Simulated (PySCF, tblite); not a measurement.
# C2H9B2N: geometry, infrared bands, NMR shifts and spin-spin couplings

Aim: predict the infrared bands, NMR shifts and spin-spin couplings of C2H9B2N (`CB(C)BN`).

Computed with tblite 0.8.0 and PySCF 2.14.0, with density-fitted response routines of our own, on a single molecule in the gas phase. Atoms count from 0, in the outputs and in this text.

## (1) The molecule as given

14 atoms, charge 0, multiplicity 1; geometry from: force field or distance geometry start.

Bonds of the start (Å): C0–B1 1.59, B1–C2 1.59, B1–B3 1.67, B3–N4 1.52, C0–H5 1.12, C0–H6 1.10, C0–H7 1.10, C2–H8 1.11, C2–H9 1.11, C2–H10 1.12, B3–H11 1.19, N4–H12 1.04, N4–H13 1.05.

## (2) Optimising the geometry with GFN2-xTB

The job: settings as JSON, then the geometry in Å.

```
{"job": {"kind": "relax", "xc": "GFN2-xTB", "basis": "xTB"}, "charge": 0, "multiplicity": 1}
C     -1.478900    -1.274800    -0.216500
B     -0.366300    -0.153600    -0.064300
C     -0.689400     1.252000     0.600700
B      1.184900    -0.476700    -0.582400
N      2.288600     0.549300    -0.403400
H     -2.463800    -0.906000     0.173300
H     -1.191100    -2.178400     0.343300
H     -1.598400    -1.522800    -1.284900
H     -0.063200     1.405000     1.498900
H     -0.494300     2.060200    -0.132200
H     -1.769900     1.303000     0.891000
H      1.426700    -1.546800    -1.036500
H      3.161700     0.132300    -0.781900
H      2.052700     1.356800    -1.032200
```

Started as:

```bash
OMP_NUM_THREADS=1 python probes_run.py task.json out
```

The driver reads the jobs from task.json and runs them one after another.

Output:

```text
step      E/eV     max force
  0    -386.63678    3.193
  1    -386.88606    2.223
  2    -387.07311    1.754
  3    -387.16683    1.142
  4    -387.30522    1.576
  5    -387.35970    0.919
  6    -387.43809    1.001
  7    -387.49254    0.427
  8    -387.50066    0.401
  9    -387.51090    0.330
 10    -387.53326    0.393
 11    -387.54292    0.358
 12    -387.55335    0.264
 13    -387.55809    0.272
 14    -387.56470    0.275
 15    -387.56918    0.212
 16    -387.57215    0.155
 17    -387.57353    0.115
 18    -387.57439    0.098
 19    -387.57522    0.091
 20    -387.57598    0.076
 21    -387.57661    0.072
 22    -387.57720    0.070
 23    -387.57789    0.083
 24    -387.57874    0.095
 25    -387.57975    0.095
 26    -387.58088    0.128
 27    -387.58218    0.126
 28    -387.58348    0.132
 29    -387.58451    0.106
 30    -387.58515    0.086
 31    -387.58562    0.085
 32    -387.58608    0.069
 33    -387.58649    0.077
 34    -387.58674    0.048
 35    -387.58687    0.027
 36    -387.58697    0.029
 37    -387.58709    0.040
 38    -387.58723    0.041
 39    -387.58740    0.039
 40    -387.58765    0.049
 41    -387.58808    0.066
 42    -387.58875    0.079
 43    -387.58956    0.072
 44    -387.59032    0.074
 45    -387.59111    0.075
 46    -387.59220    0.099
 47    -387.59396    0.134
 48    -387.59633    0.143
 49    -387.59845    0.109
 50    -387.59977    0.099
 51    -387.60032    0.109
 52    -387.60128    0.081
 53    -387.60213    0.090
 54    -387.60324    0.103
 55    -387.60440    0.117
 56    -387.60579    0.111
 57    -387.60774    0.170
 58    -387.61157    0.149
 59    -387.61076    0.492
 60    -387.62292    0.237
 61    -387.62953    0.158
 62    -387.61902    0.809
 63    -387.63483    0.164
 64    -387.63694    0.108
 65    -387.63973    0.330
 66    -387.64373    0.206
 67    -387.64623    0.124
 68    -387.65139    0.168
 69    -387.65386    0.127
 70    -387.65693    0.171
 71    -387.66009    0.137
 72    -387.66148    0.164
 73    -387.66350    0.146
 74    -387.66586    0.110
 75    -387.66767    0.109
 76    -387.66941    0.119
 77    -387.67108    0.130
 78    -387.67274    0.124
 79    -387.67474    0.102
 80    -387.67665    0.107
 81    -387.67864    0.102
 82    -387.67999    0.104
 83    -387.68113    0.118
 84    -387.68225    0.121
 85    -387.68356    0.101
 86    -387.68485    0.092
 87    -387.68595    0.094
 88    -387.68690    0.075
 89    -387.68774    0.076
 90    -387.68835    0.096
 91    -387.68886    0.058
 92    -387.68937    0.050
 93    -387.68983    0.042
 94    -387.69012    0.033
 95    -387.69030    0.030
 96    -387.69043    0.028
 97    -387.69062    0.031
 98    -387.69089    0.040
 99    -387.69120    0.046
100    -387.69144    0.048
101    -387.69158    0.033
102    -387.69166    0.024
103    -387.69171    0.021
104    -387.69176    0.017
105    -387.69179    0.013
106    -387.69181    0.012
107    -387.69183    0.013
108    -387.69185    0.012
109    -387.69186    0.009
```

Hardware: 1 thread of Arm Neoverse N1, shared host.

Relaxation path: (not every step is listed)

| step | energy from step 0 (eV) | largest force (eV/Å) |
| --- | --- | --- |
| 0 | 0.0000 | 3.1928 |
| 1 | -0.2493 | 2.2228 |
| 2 | -0.4363 | 1.7545 |
| 3 | -0.5301 | 1.1418 |
| 4 | -0.6684 | 1.5759 |
| 5 | -0.7229 | 0.9188 |
| 6 | -0.8013 | 1.0009 |
| 7 | -0.8558 | 0.4268 |
| 8 | -0.8639 | 0.4010 |
| 17 | -0.9368 | 0.1152 |
| 26 | -0.9441 | 0.1282 |
| 35 | -0.9501 | 0.0267 |
| 44 | -0.9535 | 0.0742 |
| 53 | -0.9654 | 0.0898 |
| 62 | -0.9822 | 0.8094 |
| 71 | -1.0233 | 0.1372 |
| 80 | -1.0399 | 0.1069 |
| 89 | -1.0510 | 0.0757 |
| 98 | -1.0541 | 0.0400 |
| 104 | -1.0550 | 0.0173 |
| 105 | -1.0550 | 0.0135 |
| 106 | -1.0550 | 0.0124 |
| 107 | -1.0550 | 0.0132 |
| 108 | -1.0551 | 0.0124 |
| 109 | -1.0551 | 0.0088 |

Distances of close pairs at the start and the end, largest changes first:

| bond | before (Å) | after (Å) | change (Å) |
| --- | --- | --- | --- |
| B3–N4 | 1.518 | 1.388 | -0.130 |
| N4–H13 | 1.050 | 1.006 | -0.044 |
| C0–H5 | 1.122 | 1.089 | -0.033 |
| N4–H12 | 1.039 | 1.007 | -0.032 |
| C2–H10 | 1.120 | 1.089 | -0.031 |
| C2–H8 | 1.106 | 1.088 | -0.018 |
| C2–H9 | 1.108 | 1.091 | -0.017 |
| C0–H7 | 1.103 | 1.088 | -0.015 |

The end geometry stands in the next job.

## (3) Vibrational analysis with GFN2-xTB

The job: settings as JSON, then the geometry in Å.

```
{"job": {"kind": "ir", "xc": "GFN2-xTB", "basis": "xTB"}, "charge": 0, "multiplicity": 1}
C     -1.412353    -0.999410    -0.545421
B     -0.258871    -0.100177     0.068325
C     -0.745316     1.080955     1.009963
B      1.349693    -0.407258    -0.218397
N      2.092936     0.221902    -1.206859
H     -2.358634    -0.474936    -0.669085
H     -1.601823    -1.811897     0.157951
H     -1.158125    -1.470352    -1.493168
H      0.014635     1.454419     1.693033
H     -1.034065     1.920032     0.374501
H     -1.628507     0.826297     1.593926
H      1.954224    -1.195062     0.425572
H      3.067428     0.039878    -1.384644
H      1.718100     0.915137    -1.832842
```

Output:

```text
mode    cm-1     km/mol
  1      47.1      1.53
  2      66.5      3.45
  3     104.8      1.59
  4     148.8      5.33
  5     174.1      0.54
  6     290.2      0.17
  7     409.4      1.69
  8     548.1      0.89
  9     598.0      0.23
 10     623.7    202.09
 11     708.8      0.60
 12     803.3    110.65
 13     828.3     33.60
 14     857.5      4.67
 15     859.1      0.73
 16     896.0     29.14
 17    1082.0    130.59
 18    1094.2     85.96
 19    1117.9     20.96
 20    1347.0     75.35
 21    1376.5     18.54
 22    1384.1     13.36
 23    1490.0      2.68
 24    1490.6      0.54
 25    1504.3      2.84
 26    1507.7      1.24
 27    1557.7     43.34
 28    2513.0    197.81
 29    2984.7     11.62
 30    2989.4     52.29
 31    3008.5     10.58
 32    3014.0     96.90
 33    3022.0     35.61
 34    3027.1     40.22
 35    3467.1      2.75
 36    3500.7      3.07
```

Hardware: 1 thread of Arm Neoverse N1, shared host.

The strongest bands and the atoms that carry them (share of the mass-weighted mode):

| cm⁻¹ | km/mol | atoms |
| --- | --- | --- |
| 624 | 202.1 | H13 43 %, H12 31 %, N4 22 % |
| 803 | 110.7 | B1 19 %, H9 14 %, H6 13 % |
| 1082 | 130.6 | H11 42 %, B1 18 % |
| 1094 | 86.0 | B1 63 %, C2 11 %, C0 10 % |
| 1347 | 75.3 | B3 60 %, N4 21 % |
| 2513 | 197.8 | H11 92 % |
| 2989 | 52.3 | H6 75 %, H9 11 % |
| 3014 | 96.9 | H10 46 %, H5 37 % |

## (4) NMR shieldings: PBE0/pcSseg-1

Same as in step 3 but for these lines:

```diff
@@ -1,2 +1,2 @@
-{"job": {"kind": "ir", "xc": "GFN2-xTB", "basis": "xTB"}, "charge": 0, "multiplicity": 1}
+{"job": {"kind": "nmr", "xc": "PBE0", "basis": "pcSseg-1"}, "charge": 0, "multiplicity": 1}
 C     -1.412353    -0.999410    -0.545421
```

Method: GIAO PBE0/pcSseg-1 NMR shielding, non-relativistic, gas phase.

Output:

```text
coarse grid: 10992 points
cycle   1  E = -185.7559759206  dE =  2.479e-01  |g| = 5.162e-01  |ddm| = 3.100e+00
cycle   2  E = -185.7514786110  dE =  4.497e-03  |g| = 5.520e-01  |ddm| = 9.423e-01
cycle   3  E = -185.8274208477  dE = -7.594e-02  |g| = 5.160e-02  |ddm| = 4.794e-01
cycle   4  E = -185.8279744720  dE = -5.536e-04  |g| = 2.384e-02  |ddm| = 5.569e-02
cycle   5  E = -185.8280980672  dE = -1.236e-04  |g| = 6.103e-03  |ddm| = 1.802e-02
cycle   6  E = -185.8281074536  dE = -9.386e-06  |g| = 7.357e-04  |ddm| = 5.774e-03
final grid: 104176 points
cycle   7  E = -185.8502944768  dE = -2.870e-05  |g| = 8.545e-03  |ddm| = 2.199e-02
cycle   8  E = -185.8502883915  dE =  6.085e-06  |g| = 1.013e-02  |ddm| = 1.383e-02
cycle   9  E = -185.8503120768  dE = -2.369e-05  |g| = 9.404e-04  |ddm| = 7.068e-03
cycle  10  E = -185.8503122944  dE = -2.176e-07  |g| = 1.699e-04  |ddm| = 7.953e-04
cycle  11  E = -185.8503123002  dE = -5.735e-09  |g| = 5.038e-05  |ddm| = 1.563e-04
cycle  12  E = -185.8503123009  dE = -7.153e-10  |g| = 9.761e-06  |ddm| = 5.807e-05
converged SCF energy = -185.8503123009

GIAO shielding tensors (ppm)
atom      isotropic    diamagn.    paramagn.     s11        s22        s33       span
  0 C      168.167     252.367     -84.200    144.412    175.479    184.610     40.198
  1 B       -2.540     190.705    -193.245    -91.443    -47.995    131.819    223.262
  2 C      169.125     252.617     -83.492    145.117    176.594    185.665     40.549
  3 B       52.346     196.391    -144.044     -9.773     40.812    126.000    135.774
  4 N      152.524     314.732    -162.208     54.624    176.546    226.401    171.777
  5 H       30.608      31.308      -0.700     27.442     29.929     34.454      7.012
  6 H       31.056      30.334       0.722     27.036     29.460     36.671      9.635
  7 H       30.290      31.235      -0.945     26.966     29.101     34.802      7.837
  8 H       30.184      31.494      -1.310     26.798     29.044     34.710      7.911
  9 H       31.282      31.123       0.159     27.522     29.871     36.453      8.931
 10 H       30.633      31.083      -0.450     26.993     29.784     35.121      8.129
 11 H       25.810      30.276      -4.466     23.029     26.495     27.906      4.878
 12 H       27.143      28.449      -1.305     23.354     23.551     34.525     11.171
 13 H       27.854      32.027      -4.173     23.929     26.191     33.443      9.514
```

Wall time 25 s (1 thread of Arm Neoverse N1, shared host); peak memory 0.61 GiB.

The references, computed at this level on geometries of the same kind, shield at (ppm): 1H TMS 31.72, 13C TMS 186.9, 15N NH3 267.7, 11B BF3·OEt2 100.1. Their shielding less the atom's gives the shift. The references are single molecules in the gas phase, so shifts against H2O, NH3, PH3, H3PO4 or CFCl3 are not on the usual liquid scales and can be off by tens of ppm. Atoms listed in one row are averaged.

| atoms | environment | σ (ppm) | δ (ppm) | δ scaled to CDCl3 |
| --- | --- | --- | --- | --- |
| C0, C2 | methyl carbon bonded to B | 168.6 | 18.3 | 15.9 |
| H11 | hydrogen on a boron bonded to B, N | 25.81 | 5.91 | – |
| H12, H13 | hydrogen on a nitrogen bonded to B | 27.50 | 4.22 | – |
| H5, H6, H7, H8, H9, H10 | hydrogen on a methyl carbon bonded to B | 30.68 | 1.04 | 1.09 |
| B1 | boron bonded to 2 C, B | -2.5 | 102.6 | – |
| B3 | boron bonded to B, N, H | 52.3 | 47.7 | – |
| N4 | nitrogen bonded to B, 2 H | 152.5 | 115.2 | – |

The scaled column applies a straight-line fit of computed shieldings to shifts measured in CDCl3 (root-mean-square error 0.16 ppm for H, 1.9 ppm for C).

The run also stored atomic charges by several schemes (e):

| atoms | Mulliken | IAO | Hirshfeld | ESP fit |
| --- | --- | --- | --- | --- |
| C0, C2 | -0.50 | -0.56 | -0.20 | -0.70 |
| B1 | 0.16 | 0.22 | 0.15 | 0.59 |
| B3 | 0.18 | -0.02 | 0.06 | 0.12 |
| N4 | -0.45 | -0.51 | -0.23 | -0.82 |

Mayer bond orders: C0–B1 1.04, B1–C2 1.04, B1–B3 1.02, B3–N4 1.38.

Orbitals, density, ELF and potential are computed afterwards from the orbital file.

Frontier orbitals at PBE0/pcSseg-1, with the share of their density that lies nearest to each atom:

| orbital | energy (eV) | lies on |
| --- | --- | --- |
| HOMO | -7.30 | B1, B3 about 28 % each; H11 13 % |
| LUMO | -0.53 | B1 54 %; 4 H atoms about 6 % each |

ELF in a plane through or near 5 of the atoms.

Ten even steps from ' ' (0.00) to '@' (0.99):
```
                                                        
                                                        
                                                        
                            ::::..                      
                          ==####==..                    
                          ++%%%%**--::--::              
              --++==..    ..++**::++%%@@%%--            
            ::++####--    ..++--++==@@@@@@++            
        ==######%%%%**--**++##@@%%++##%%##..            
      ..%%@@@@%%++%%##==@@**..==**::                    
      ..@@@@@@%%++%%##==@@**..==##--....                
        **%%%%##%%%%**==##++##@@%%******--              
            ..==**##==......++++##::####==..            
              ::==--..    ::##%%====++==::              
                          ##@@@@%%==::..                
                          ##@@@@%%::                    
                          ..==++::                      
                                                        
                                                        
                                                        
```
The map spans 11.8 Å across and 9.6 Å up, centred on the molecule. Atoms in the plane (x, y in Å): C0 (1.2, -1.3), B1 (0.3, 0.0), C2 (1.1, 1.4), N4 (-2.3, 0.0), H12 (-3.3, -0.1).

log10 of the density (e/Å³) in the same plane.

Ten even steps from ' ' (-4.0) to '@' (1.8):
```
                                                        
                                                        
                          ..::::::::....                
                        ..::--------::::..              
                    ....--====++++====--::..            
            ....::::::::--==++****++++==--::..          
        ..::--------------++**######**++==--::          
      ..::--====++++======++**##@@##****++--::          
      ::--==++********++++****####****++==--..          
    ..::==++**######********##****++++==--::..          
    ..::==**########********####****++==--::..          
      ::--++++********++++****####****++==--::          
      ..::--====++++======++**##@@%%**++==--::          
        ..::----====----==++**######**++==--::          
            ....::::::::--==******++++==--::..          
                  ......::==++++++====--::..            
                        ..::--------::::..              
                          ..::::::::....                
                                                        
                                                        
```
The map spans 11.8 Å across and 9.6 Å up, centred on the molecule. Atoms in the plane (x, y in Å): C0 (1.2, -1.3), B1 (0.3, 0.0), C2 (1.1, 1.4), N4 (-2.3, 0.0), H12 (-3.3, -0.1).

On the surface of density 0.002 e/bohr³ the electrostatic potential runs from -0.62 V near N4 to 1.61 V near H13.

(Part 1 of 2 ends here.)
